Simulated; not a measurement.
# Hf2Mo: a trial structure relaxed, part 3 of 3

Aim: relax Hf2Mo from this start, cubic Laves (C15) type (Fd-3m, No. 227), and see where it ends.

DFT r2SCAN, scalar-relativistic, plane waves, PAW. The steps go on from the part before.

### Step 4. The relaxation

Input file input.yaml:

```yaml
crystal:
  lattice:
    - [0.0, 3.9136935721, 3.9136935721]
    - [3.9136935721, 0.0, 3.9136935721]
    - [3.9136935721, 3.9136935721, 0.0]
  atoms:
    - { symbol: Hf, position: [0.125, 0.125, 0.125] }
    - { symbol: Hf, position: [0.625, 0.125, 0.125] }
    - { symbol: Hf, position: [0.125, 0.125, 0.625] }
    - { symbol: Hf, position: [0.125, 0.625, 0.125] }
    - { symbol: Mo, position: [0.5, 0.5, 0.5] }
    - { symbol: Mo, position: [0.75, 0.75, 0.75] }
basis:
  ecutwfc: 500
kpoints:
  mp_grid: { grid: [8, 8, 8] }
hamiltonian:
  xc: r2scan
scf:
  occupations: { method: gaussian, width: 0.1 }
output:
  forces: true
  stress: true
  eigenvalues: true
relax:
  adjacent_minimum: "off"
  f_tol: 0.01
  max_steps: 80
  cell: { stress_tol: 0.05 }
```

The run is started by

```
$ dft run input.yaml --threads 1 --pin off --max-ram 2560MiB --backend cpu --events-out ev --progress --plain --runs-dir out
```

Output, cut to the lines that bear on the results:

```text
Warning: RAYON_NUM_THREADS=1 ignored (pool sized by the plan → 1); use --threads N
[...]
Pseudopotentials: kind: paw
Pseudopotential: Hf, paw, valence charge 26, recommended cutoff 500 eV (meta_gga), Hf.paw
Pseudopotential: Mo, paw, valence charge 14, recommended cutoff 500 eV (meta_gga), Mo.paw
Functional definition: r2SCAN
[...]
Crystal: 6 atoms, lattice volume = 119.892 Å³
[...]
  cell:  # Å, volume = 119.8921 Å³
    - [0.0, 3.9136935721, 3.9136935721]
    - [3.9136935721, 0.0, 3.9136935721]
    - [3.9136935721, 3.9136935721, 0.0]
  atoms:
    - { symbol: Hf, position: [0.125, 0.125, 0.125] }
    - { symbol: Hf, position: [0.625, 0.125, 0.125] }
    - { symbol: Hf, position: [0.125, 0.125, 0.625] }
    - { symbol: Hf, position: [0.125, 0.625, 0.125] }
    - { symbol: Mo, position: [0.5, 0.5, 0.5] }
    - { symbol: Mo, position: [0.75, 0.75, 0.75] }
```

Wall time 62 s (1 thread of Intel Xeon Platinum 8488C (Sapphire Rapids), shared host); peak memory 0.97 GiB.

Step by step:

```
step  energy from step 1 (eV/cell)  largest force component (eV/Å)  pressure (GPa)  volume (Å³)
   1                        0.0000                          0.0000            0.03       119.89
   2                        0.0000                          0.0000            0.03       119.89
```

Step 1 is the start. Step 2 repeats the geometry before it on a plane-wave basis chosen anew for that cell, so its energy need not be comparable with the rows above.

Lengths and angles in the start's conventional setting:

|  | before | after | change |
| --- | --- | --- | --- |
| a (Å) | 7.827 | 7.827 | 0.0 % |
| b (Å) | 7.827 | 7.827 | 0.0 % |
| c (Å) | 7.827 | 7.827 | 0.0 % |
| volume (Å³/atom) | 19.98 | 19.98 | 0.0 % |
| shortest distance (Å) | 2.767 | 2.767 | 0.0 % |
| space group (0.01 Å) | Fd-3m | Fd-3m | same |

Forces and stress were held to the start's 48 operations: a distortion of lower symmetry was not tested.

### Step 5. Changing settings: basis.precision f64, occupations.method methfessel_paxton, occupations.width 0.025, eigensolver.kind davidson

Changes to input.yaml since step 4:

```diff
@@ -14,2 +14,3 @@
   ecutwfc: 500
+  precision: f64
 kpoints:
@@ -19,7 +20,8 @@
 scf:
-  occupations: { method: gaussian, width: 0.1 }
+  occupations: { method: methfessel_paxton, width: 0.025 }
+  eigensolver: { kind: davidson }
 output:
   forces: true
+  eigenvalues: true
   stress: true
-  eigenvalues: true
 relax:
```

The run is started by

```
$ dft run input.yaml --threads 1 --pin off --max-ram 2560MiB --backend cpu --events-out ev --progress --plain --runs-dir out
```

Output:

```text
Warning: RAYON_NUM_THREADS=1 ignored (pool sized by the plan → 1); use --threads N
Engine: dft, x86_64-unknown-linux-gnu
Pseudopotentials: kind: paw
Pseudopotential: Hf, paw, valence charge 26, recommended cutoff 500 eV (meta_gga), Hf.paw
Pseudopotential: Mo, paw, valence charge 14, recommended cutoff 500 eV (meta_gga), Mo.paw
Functional definition: r2SCAN
  parameter k0 = 0.174
  parameter k1 = 0.065
  parameter a1 = 4.9479
  exchange = r2scan_x(k0 = k0, k1 = k1, a1 = a1)
  correlation = r2scan_c
Crystal: 6 atoms, lattice volume = 119.892 Å³
Basis set: ecut = 500 eV, 3071 PW (Γ), exchange–correlation on 180×180×180 points (64 copies of the dense FFT grid, shifted against one another)
Bands: 80, of which v1, the nominal top of the filled ones, is band 66 counted from 1 (65 counted from 0)
Symmetry: 48 space group operations
Space group: Fd-3m (ITA 227), of the structure as read, at distance tolerance 4.9e-5 Å
k-points: 29 of 512
Non-local potential: Hf, projectors of the file, l = 0: 3, l = 1: 2, l = 2: 2, l = 3: 3
Non-local potential: Mo, projectors of the file, l = 0: 3, l = 1: 2, l = 2: 2, l = 3: 1
PAW form: soft (Blöchl's): semilocal exchange-correlation on the pseudo side does not see the compensation charge
PAW frozen core: Hf, regenerated for the run's functional (the file was generated under x = pbe(κ = 0.804, μ = 0.2195149727645171), c = pbe(β = 0.06672455060314922))
PAW frozen core: Mo, regenerated for the run's functional (the file was generated under x = pbe(κ = 0.804, μ = 0.2195149727645171), c = pbe(β = 0.06672455060314922))
PAW one-centre angular grid: Hf, 974 points (default); XC on 160 Gauss nodes
PAW one-centre angular grid: Mo, 590 points (default); XC on 160 Gauss nodes
Initial density: superposition of atomic densities (neutral atoms: chi_scale 0, normalization atom), corrected by the library's trained network
Initial wavefunctions: pseudopotential atomic-orbital guess
Functional: x = r2scan, c = r2scan; τ floored in thin density (d = 2e-4 eV/Å³)
SCF iter   1: F=—  HF=-72863.002534 eV  |F-HF|=—  |Δ(HF+E_count)|=         —  Δρ=2.25e-2  dr2=1.31e0  dr2_τ=2.17e-1  ethr=1.77e-3  ⟨swp⟩=5.5  Hψ=8766  notcnv=0
preconditioner: auto → Kerker (q_TF=auto, 2.772 Å⁻¹)  [metal: Δε(μ)=0.002 eV  Ē_g=18.402 eV  σ=0.025 eV  W_gap=0.08  n_scr=50 (ndim 8)  ℏωp=37.1 eV  f_vac=0.000  D(μ)=9.53/eV (n_scr^D=112)]
SCF iter   2: F=—  HF=-72863.013750 eV  |F-HF|=—  |Δ(HF+E_count)|=   1.12e-2  S|Δr|=    0.00e0  Δρ=1.29e-2  dr2=7.02e-1  dr2_τ=1.30e-1  ethr=9.94e-4  ⟨swp⟩=4.3  Hψ=6286  notcnv=0
iter 3 solved again at ethr=4.21e-5 eV; its pass at ethr=5.32e-4 eV (dr2=5.55e-2 eV) is discarded
SCF iter   3: F=—  HF=-72862.958695 eV  |F-HF|=—  |Δ(HF+E_count)|=   5.51e-2  S|Δr|=    0.00e0  Δρ=5.07e-3  dr2=5.46e-2  dr2_τ=1.02e-3  ethr=4.21e-5  ⟨swp⟩=4.8  Hψ=9633  notcnv=0  defer=7
SCF iter   4: F=—  HF=-72862.955975 eV  |F-HF|=—  |Δ(HF+E_count)|=   2.72e-3  S|Δr|=    0.00e0  Δρ=1.65e-3  dr2=3.31e-3  dr2_τ=1.20e-3  ethr=4.14e-5  ⟨swp⟩=5.1  Hψ=6607  notcnv=0  defer=5
SCF iter   5: F=—  HF=-72862.951143 eV  |F-HF|=—  |Δ(HF+E_count)|=   4.83e-3  S|Δr|=    0.00e0  Δρ=1.06e-3  dr2=1.60e-3  dr2_τ=1.71e-4  ethr=2.51e-6  ⟨swp⟩=4.0  Hψ=6862  notcnv=0  defer=1
SCF iter   6: F=—  HF=-72862.950894 eV  |F-HF|=—  |Δ(HF+E_count)|=   2.49e-4  S|Δr|=    0.00e0  Δρ=2.65e-4  dr2=8.82e-5  dr2_τ=4.61e-6  ethr=1.21e-6  ⟨swp⟩=3.0  Hψ=5483  notcnv=0  defer=1
SCF iter   7: F=—  HF=-72862.950905 eV  |F-HF|=—  |Δ(HF+E_count)|=   1.12e-5  S|Δr|=    0.00e0  Δρ=7.76e-5  dr2=7.26e-6  dr2_τ=3.70e-7  ethr=6.68e-8  ⟨swp⟩=3.1  Hψ=4832  notcnv=0  defer=1
SCF iter   8: F=—  HF=-72862.950908 eV  |F-HF|=—  |Δ(HF+E_count)|=   2.58e-6  S|Δr|=    0.00e0  Δρ=2.74e-5  dr2=1.39e-6  dr2_τ=6.70e-8  ethr=5.50e-9  ⟨swp⟩=4.0  Hψ=6082  notcnv=0  defer=1
SCF iter   9: F=—  HF=-72862.950908 eV  |F-HF|=—  |Δ(HF+E_count)|=   3.05e-7  S|Δr|=    0.00e0  Δρ=9.12e-6  dr2=1.15e-7  dr2_τ=5.19e-9  ethr=1.05e-9  ⟨swp⟩=3.6  Hψ=5757  notcnv=0  defer=1
SCF iter  10: F=-72862.950908 eV  HF=-72862.950908 eV  |F-HF|=1.57e-9  |Δ(HF+E_count)|=   5.97e-9  S|Δr|=    0.00e0  Δρ=1.47e-6  dr2=3.01e-9  dr2_τ=2.68e-10  ethr=8.73e-11  ⟨swp⟩=4.0  Hψ=4881  notcnv=0  defer=1
SCF 1 converged in 10 iterations: F = -72862.950908 eV  dr2 = 3.01e-9
  Residual-converged pass: ⟨swp⟩=3.0  Hψ=5563  notcnv=0  max |occ|·‖R‖ = 6.6e-6 eV (tolerance 6.7e-6 eV)  dr2=3.12e-9  dr2_τ=2.27e-10  dr2_onsite=5.37e-10  max |Δocc| = 5.9e-10
relax step   1: F+E_penalty+E_count = -72862.95090771 eV  Δ(F+E_penalty+E_count) = +0.000e0 eV  max|allowed force component| = 5.108e-18 eV/Å  Δτ_max = 0.0000 Å  P = +0.093 GPa  Ω = 119.892 Å³  (10 SCF iters, dr2 threshold 1.00e-7 eV, accepted)
[... 14 lines left out ...]
relax step   2: F+E_penalty+E_count = -72862.95083888 eV  Δ(F+E_penalty+E_count) = +6.882e-5 eV  max|allowed force component| = 1.619e-17 eV/Å  Δτ_max = 0.0000 Å  P = -0.123 GPa  Ω = 120.104 Å³  energy of the carried Pulay correction = -4.894e-5 eV  (6 SCF iters, dr2 threshold 2.18e-8 eV, rejected (line search))
[... 16 lines left out ...]
relax step   3: F+E_penalty+E_count = -72862.95091318 eV  Δ(F+E_penalty+E_count) = -5.471e-6 eV  max|allowed force component| = 1.494e-17 eV/Å  Δτ_max = 0.0000 Å  P = -0.000 GPa  Ω = 119.983 Å³  energy of the carried Pulay correction = -2.108e-5 eV  (10 SCF iters, accepted)
[... 18 lines left out ...]
relax step   4: F+E_penalty+E_count = -72862.95092707 eV  Δ(F+E_penalty+E_count) = -1.389e-5 eV  max|allowed force component| = 1.185e-17 eV/Å  Δτ_max = 0.0000 Å  P = +0.000 GPa  Ω = 119.983 Å³  stress off target by 4.41e-5 GPa  SCF on the basis re-selected at this cell (its energy is not comparable with the rows above)  (10 SCF iters)
basis re-selected at this cell: Δ(F+E_penalty+E_count) = -1.389e-5 eV, ΔP = +0.000 GPa vs the last step (what re-selecting the basis moved, of the pressure what is left beyond the Pulay correction that the steps carried, after the strain that the cell walked since its last selection, with what the two solves' SCF thresholds leave and, on support functions, any second-order correction that the steps lacked; it is no measure of the basis error at this ecutwfc). This SCF's stress stands 4.41e-5 GPa from its target on what of the cell is left free (relax.cell.stress_tol is 5.00e-2 GPa) and its largest allowed force component is 1.19e-17 eV/Å (relax.f_tol is 1.00e-2 eV/Å): within both
SCF converged after 10 iterations
Stability not checked: this state was not tested for a lower state beside it, because cold or Methfessel-Paxton smearing, or corrected tetrahedra, fill the levels in a way that the test cannot read (fill_not_monotonic; see scf.lower_state_search)
Free energy (F): -72862.950927 eV
Harris-Foulkes:  -72862.950927 eV  (|F-HF|=1.46e-11)
Internal energy: -72862.949365 eV  (E = F + TS)
E sigma→0 (E₀):  -72862.950537 eV
Entropy (-TS):   -0.001562 eV (-0.260 meV/atom)
Fermi energy:    19.441745 eV
--- Per-component energies (eV) ---
  E_band       = -43.902019
  E_kinetic    = 2587.498251
  E_local      = -23990.267748  (includes V_loc(G=0)·N_el)
  E_nonlocal   = -4707.835547
  E_hartree    = 11142.840057
  E_xc         = -1492.644609
  E_vxc        = -1689.517405  (∫ρ·V_xc dr)
  E_paw        = -34249.529697  (= ΣΔE_a)
  E_vpaw       = 5377.913239  (= ΣTr[D̂ρ^β])
  E_aug_tail   = -0.000007  (compensation charges beyond the density's cutoff)
  E_vtau       = 92.627337  (kinetic-family band-sum trace: ∫τ·v_τ [+ j·A + Jᵃ·Aᵃ] dr)
  E_ewald      = -22153.853746
  E_core_change = 0.843680  (= ΣΔE_core)
  E_smearing   = -0.001562  (= −TS)
  E_closure    = -0.000000  (closes the sum)
  Σ components = -72862.950927   (vs F -72862.950927, Δ=0.00e0)
--- Forces (eV/Å), atoms counted from 1 ---
  atom   1  Hf     0.00000000    -0.00000000     0.00000000
  atom   2  Hf     0.00000000    -0.00000000     0.00000000
  atom   3  Hf     0.00000000    -0.00000000    -0.00000000
  atom   4  Hf     0.00000000     0.00000000     0.00000000
  atom   5  Mo     0.00000000     0.00000000     0.00000000
  atom   6  Mo    -0.00000000    -0.00000000     0.00000000
  max |Σ_I F_I| component: 2.89e-18 eV/Å
--- Stress (GPa, compression-positive) ---
        0.000044       0.000000      -0.000000
        0.000000       0.000044       0.000000
        0.000000       0.000000       0.000044
  P = ⅓ Tr σ = 0.0000 GPa (0.000 kbar)
--- Band table (eV; the first three rows and the last of 29) ---
  k-point 0: bands = ["-43.5806", "-43.3432", "-43.3432", "-43.3432", "-43.1654", "-43.1524", "-16.4422", "-16.4422", "-16.4422", "-16.3856", "-16.3856", "-16.3856", "-13.2740", "-12.1044", "-12.1044", "-12.1044", "-11.7381", "-11.7381", "-10.9479", "-10.9479", "-10.9479", "-10.8152", "-10.8152", "-10.8152", "7.9943", "8.0526", "8.0526", "8.0526", "8.0560", "8.0560", "8.0961", "8.0961", "8.0961", "8.1701", "8.1701", "8.1701", "8.1707", "8.1730", "8.1730", "8.1730", "8.1877", "8.1877", "8.2159", "8.2159", "8.2159", "8.2215", "8.2215", "8.2215", "8.2362", "8.2385", "8.2385", "8.2385", "12.3966", "14.9574", "16.4975", "16.4975", "16.4975", "17.5970", "17.5970", "17.5970", "18.3596", "18.3596", "18.9799", "18.9799", "19.1255", "19.1255", "19.1255", "20.6462", "20.6462", "20.6462", "20.8567", "20.8567", "23.0289", "24.8686", "24.8686", "24.8686", "24.9581", "24.9581", "24.9581", "25.0907"]
[... 3 lines left out ...]
--- Relaxed structure (3 steps of the walk, 2 accepted, 1 SCFs on fresh bases) ---
  F+E_penalty+E_count = -72862.95092707 eV   max|allowed force component| = 1.185e-17 eV/Å   (the final SCF, on the basis selected at the relaxed cell)
  cell:  # Å, volume = 119.9834 Å³
    - [-2.8024546180925743e-34, 3.9146873242095497, 3.9146873242095497]
    - [3.9146873242095497, -2.8024546180925743e-34, 3.9146873242095497]
    - [3.9146873242095497, 3.9146873242095497, -1.528611609868677e-34]
  atoms:
    - { symbol: Hf, position: [0.12499999999999999, 0.12499999999999999, 0.12499999999999999] }
    - { symbol: Hf, position: [0.625, 0.125, 0.125] }
    - { symbol: Hf, position: [0.12499999999999999, 0.12499999999999999, 0.625] }
    - { symbol: Hf, position: [0.125, 0.625, 0.125] }
    - { symbol: Mo, position: [0.49999999999999994, 0.49999999999999994, 0.49999999999999994] }
    - { symbol: Mo, position: [0.75, 0.75, 0.75] }
```

Run time: 3 min. Hardware: 1 thread of Intel Xeon Platinum 8488C (Sapphire Rapids), shared host; peak memory 1 GiB.

| run | ending | energy change | pressure (GPa) | gap (eV) | force (eV/Å) | cycles | time |
| --- | --- | --- | --- | --- | --- | --- | --- |
| step 4 | converged | 0 | 0.0 | 0.00 | 0.00 | - | 62 s |
| variant | converged | +0.7 meV/atom (σ→0) | 0.0 | 0.00 | 0.00 | 36 | 3 min |

Changing the arithmetic precision, smearing and solver moves the energy by +0.7 meV/atom (σ→0 values), and the final volume goes from 119.89 to 119.98 Å³. Cost: 3 min against 62 s.

### Step 6. Results

What follows sums up all 3 parts. Changes of volume or cell count from the first structure of part 1.

Formation energies count from the elements, computed with the same settings in runs not shown here.

```
                          quantity                                                                      value
               cell (conventional)  a = 7.827 Å, b = 7.827 Å, c = 7.827 Å, α = 90.00°, β = 90.00°, γ = 90.00°
                       space group                                                            Fd-3m (No. 227)
                            volume                                                              19.98 Å³/atom
                   gap on the mesh                                                               none (metal)
formation energy from the elements                                                             +0.748 eV/atom
```

**Reading.** The space group stayed Fd-3m, and from the first guess the volume went from 18.11 to 19.98 Å³/atom. The formation energy of +0.75 eV/atom is positive, so the elements lie lower than this structure; another structure of the compound can lie lower. Spin-orbit coupling is left out for Hf.
